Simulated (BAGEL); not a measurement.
# CH4AlIn (SMILES [CH2]1[AlH][InH]1): a chain of runs

Aim: the energy (HF/x2c-SVPall), then the energy (NEVPT2(2,2)/x2c-SVPall) of CH4AlIn. 

The calculation is run with BAGEL 1.2.2.

2 further runs of the same task are left out: 2 set aside as unsound or not needed.

## 1. Starting point

The species is CH4AlIn (7 atoms), meant as a singlet with charge 0. SMILES: `[CH2]1[AlH][InH]1`. One bond was lengthened or shortened from a relaxed shape.

Bond lengths: C1–Al2 1.874 Å, Al2–In3 2.543 Å, C1–H4 0.936 Å, C1–H5 1.092 Å, Al2–H6 1.584 Å, In3–H7 1.731 Å. Angles: C1–Al2–In3 65.0°, C1–Al2–H6 138.7°, In3–Al2–H6 138.8°, Al2–C1–H4 120.2°, Al2–C1–H5 127.0°, Al2–In3–H7 161.6°, H4–C1–H5 107.9°.

## 2. The energy at HF/x2c-SVPall (DKH2, density fitting with AutoAux) (run 1)

Contents of input.json:

```json
{ "bagel" : [

{
  "title" : "molecule",
  "basis" : "x2c-svpall.json",
  "df_basis" : "x2c-svpall-autoaux.json",
  "dkh" : "true",
  "geometry" : [
    { "atom" : "C", "xyz" : [    -1.23888744,    -0.05030829,    -1.26991863 ] },
    { "atom" : "Al", "xyz" : [    -0.94068866,     1.42878035,     1.93373407 ] },
    { "atom" : "In", "xyz" : [     2.24255500,    -2.04737086,     1.00058731 ] },
    { "atom" : "H", "xyz" : [    -1.69489536,    -1.75290995,    -1.42636528 ] },
    { "atom" : "H", "xyz" : [    -1.71736609,     0.90003498,    -3.03794639 ] },
    { "atom" : "H", "xyz" : [    -1.00191578,     4.15622206,     3.16413475 ] },
    { "atom" : "H", "xyz" : [     3.86809741,    -4.43749646,    -0.52990188 ] }
  ]
},

{ "title" : "hf" },

{ "title" : "print", "file" : "orbitals.molden", "orbitals" : "true" }

]}
```

The basis set x2c-SVPall is read from a file made from the Basis Set Exchange's data (not shown).

Started as:

```console
$ BAGEL_NUM_THREADS=1 BAGEL input.json > input.out
```

Standard output:

```text
* using 1 threads per process

  ===============================================================
  ===============================================================

  *** Geometry ***

  { "atom" : "C", "xyz" : [     -1.238887,     -0.050308,     -1.269919 ] },
  { "atom" : "Al", "xyz" : [     -0.940689,      1.428780,      1.933734 ] },
  { "atom" : "In", "xyz" : [      2.242555,     -2.047371,      1.000587 ] },
  { "atom" : "H", "xyz" : [     -1.694895,     -1.752910,     -1.426365 ] },
  { "atom" : "H", "xyz" : [     -1.717366,      0.900035,     -3.037946 ] },
  { "atom" : "H", "xyz" : [     -1.001916,      4.156222,      3.164135 ] },
  { "atom" : "H", "xyz" : [      3.868097,     -4.437496,     -0.529902 ] },

  Number of auxiliary basis functions:      727

  Since a DF basis is specified, we compute 2- and 3-index integrals:
    o Being stored without compression. Storage requirement is 0.045 GB

  Number of basis functions:       88
  Number of electrons      :       72

    * METHOD: MOLECULE                             0.56

  *** RHF ***

  === Nuclear Repulsion ===
   278.7354822063

      * DIIS with orbital gradients will be used.

  === RHF iteration (x2c-svpall.json) ===
      0      -6158.27876131          0.01835643           0.19
      1      -6158.38888942          0.01558938           0.18
      2      -6158.50026396          0.00166733           0.18
      3      -6158.50357055          0.00035470           0.19
      4      -6158.50379261          0.00014153           0.18
      5      -6158.50382946          0.00005522           0.19
      6      -6158.50383696          0.00002250           0.18
      7      -6158.50383855          0.00001116           0.19
      8      -6158.50383894          0.00000408           0.18
      9      -6158.50383896          0.00000129           0.18
     10      -6158.50383897          0.00000038           0.18
     11      -6158.50383897          0.00000014           0.18
     12      -6158.50383897          0.00000003           0.18
     13      -6158.50383897          0.00000001           0.18
     14      -6158.50383897          0.00000001           0.18
    * SCF iteration converged.

    * Permanent dipole moment:
           (   -0.195445,     0.105290,    -0.279519) a.u.

    * METHOD: HF                                   3.33

    * METHOD: PRINT                                0.02

  ===============================================================
```

Wall time 4.2 s (1 thread of Arm Neoverse V1, shared host); peak memory 0.2 GiB.

## 3. A single-point energy at NEVPT2(2,2)/x2c-SVPall (DKH2, density fitting with AutoAux) (run 2)

Contents of input.json:

```json
{ "bagel": [

{
  "title": "molecule",
  "basis": "x2c-svpall.json",
  "df_basis": "x2c-svpall-autoaux.json",
  "dkh": true,
  "geometry": [
    { "atom": "C", "xyz": [ -1.23888744, -0.05030829, -1.26991863 ] },
    { "atom": "Al", "xyz": [ -0.94068866,  1.42878035,  1.93373407 ] },
    { "atom": "In", "xyz": [  2.24255500, -2.04737086,  1.00058731 ] },
    { "atom": "H", "xyz": [ -1.69489536, -1.75290995, -1.42636528 ] },
    { "atom": "H", "xyz": [ -1.71736609,  0.90003498, -3.03794639 ] },
    { "atom": "H", "xyz": [ -1.00191578,  4.15622206,  3.16413475 ] },
    { "atom": "H", "xyz": [  3.86809741, -4.43749646, -0.52990188 ] }
  ]
},
{
  "title": "hf"
},
{
  "title": "casscf",
  "nstate": 1,
  "nact": 2,
  "nclosed": 35,
  "active": [30, 47],
  "maxiter": 200,
  "natocc": true
},
{
  "title": "nevpt2",
  "nstate": 1,
  "nact": 2,
  "nclosed": 35,
  "active": [30, 47],
  "maxiter": 200,
  "natocc": true,
  "ncore": 24
},
{
  "title": "print",
  "file": "orbitals.molden",
  "orbitals": true
}

]}
```

The basis set x2c-SVPall is read from a file made from the Basis Set Exchange's data (not shown).

Started as:

```console
$ BAGEL_NUM_THREADS=1 BAGEL input.json > input.out
```

Standard output:

```text
* using 1 threads per process

  ===============================================================
  ===============================================================

  *** Geometry ***

  { "atom" : "C", "xyz" : [     -1.238887,     -0.050308,     -1.269919 ] },
  { "atom" : "Al", "xyz" : [     -0.940689,      1.428780,      1.933734 ] },
  { "atom" : "In", "xyz" : [      2.242555,     -2.047371,      1.000587 ] },
  { "atom" : "H", "xyz" : [     -1.694895,     -1.752910,     -1.426365 ] },
  { "atom" : "H", "xyz" : [     -1.717366,      0.900035,     -3.037946 ] },
  { "atom" : "H", "xyz" : [     -1.001916,      4.156222,      3.164135 ] },
  { "atom" : "H", "xyz" : [      3.868097,     -4.437496,     -0.529902 ] },

  Number of auxiliary basis functions:      727

  Since a DF basis is specified, we compute 2- and 3-index integrals:
    o Being stored without compression. Storage requirement is 0.045 GB

  Number of basis functions:       88
  Number of electrons      :       72

    * METHOD: MOLECULE                             0.56

  *** RHF ***

  === Nuclear Repulsion ===
   278.7354822063

      * DIIS with orbital gradients will be used.

  === RHF iteration (x2c-svpall.json) ===
      0      -6158.27876131          0.01835643           0.19
      1      -6158.38888942          0.01558938           0.18
      2      -6158.50026396          0.00166733           0.18
      3      -6158.50357055          0.00035470           0.18
      4      -6158.50379261          0.00014153           0.18
      5      -6158.50382946          0.00005522           0.18
      6      -6158.50383696          0.00002250           0.19
      7      -6158.50383855          0.00001116           0.18
      8      -6158.50383894          0.00000408           0.19
      9      -6158.50383896          0.00000129           0.18
     10      -6158.50383897          0.00000038           0.19
     11      -6158.50383897          0.00000014           0.19
     12      -6158.50383897          0.00000003           0.19
     13      -6158.50383897          0.00000001           0.19
     14      -6158.50383897          0.00000001           0.18
    * SCF iteration converged.

    * Permanent dipole moment:
           (   -0.195445,     0.105290,    -0.279519) a.u.

    * METHOD: HF                                   3.35

  ---------------------------
      CASSCF calculation
  ---------------------------

    ==== Active orbitals : =====
         Orbital 30
         Orbital 47
    ============================

    * nstate   :      1
    * nclosed  :     35
    * nact     :      2
    * nvirt    :     51
  === CASSCF iteration (x2c-svpall.json) ===

    * Using the second-order algorithm

      0  0     -6158.50390903     1.71e-05      0.05

      1  0     -6158.50495668     1.80e-04      0.66

      2  0     -6158.51357286     5.10e-04      0.75

      3  0     -6158.51495210     2.91e-04      1.04

      4  0     -6158.51507130     1.29e-05      1.01

      5  0     -6158.51507236     2.10e-06      0.99

      6  0     -6158.51507237     3.39e-07      1.01

      7  0     -6158.51507237     7.76e-08      0.92

      8  0     -6158.51507237     2.08e-08      0.91

      9  0     -6158.51507237     5.71e-09      0.80

    * Second-order optimization converged. *

     guess   0:   closed 1.                   open ..

  === FCI iteration ===

      0  0     -6158.50374748     8.04e-02      0.00
      1  0     -6158.51507079     7.10e-04      0.00
      2  0 *   -6158.51507237     1.12e-15      0.00

     * ci vector, state   0, <S^2> = 0.0000
       2.     0.9975310251
       .2    -0.0702271594

    * METHOD: CASSCF                               8.73

    * freezing 24 orbitals

  === DF-NEVPT2 calculation ===

    * 3-index integral transformation done
    * assembly done

      NEVPT2 correlation energy:   -0.3008735299      0.14

          (+0)     -0.2199327304
          (+0)'    -0.0407463642
          (+1)     -0.0026409448
          (+1)'    -0.0000004645
          (+2)     -0.0001368374
          (-1)     -0.0269662569
          (-1)'    -0.0000061767
          (-2)     -0.0104437551

      NEVPT2 total energy:       -6158.8159459013

    * METHOD: NEVPT2                               0.42

    * METHOD: PRINT                                0.02

  ===============================================================
```

It took 13 s on 1 thread of Arm Neoverse V1, shared host; peak memory 0.21 GiB.

## 4. What came out

```
                                   quantity           value
         run 1, HF/x2c-SVPall: total energy  -6158.50384 Eh
        run 1, HF/x2c-SVPall: dipole moment          0.91 D
          run 1, HF/x2c-SVPall: HOMO energy        -7.37 eV
          run 1, HF/x2c-SVPall: LUMO energy         0.51 eV
        run 1, HF/x2c-SVPall: HOMO–LUMO gap         7.87 eV
run 2, NEVPT2(2,2)/x2c-SVPall: total energy  -6158.81595 Eh
```
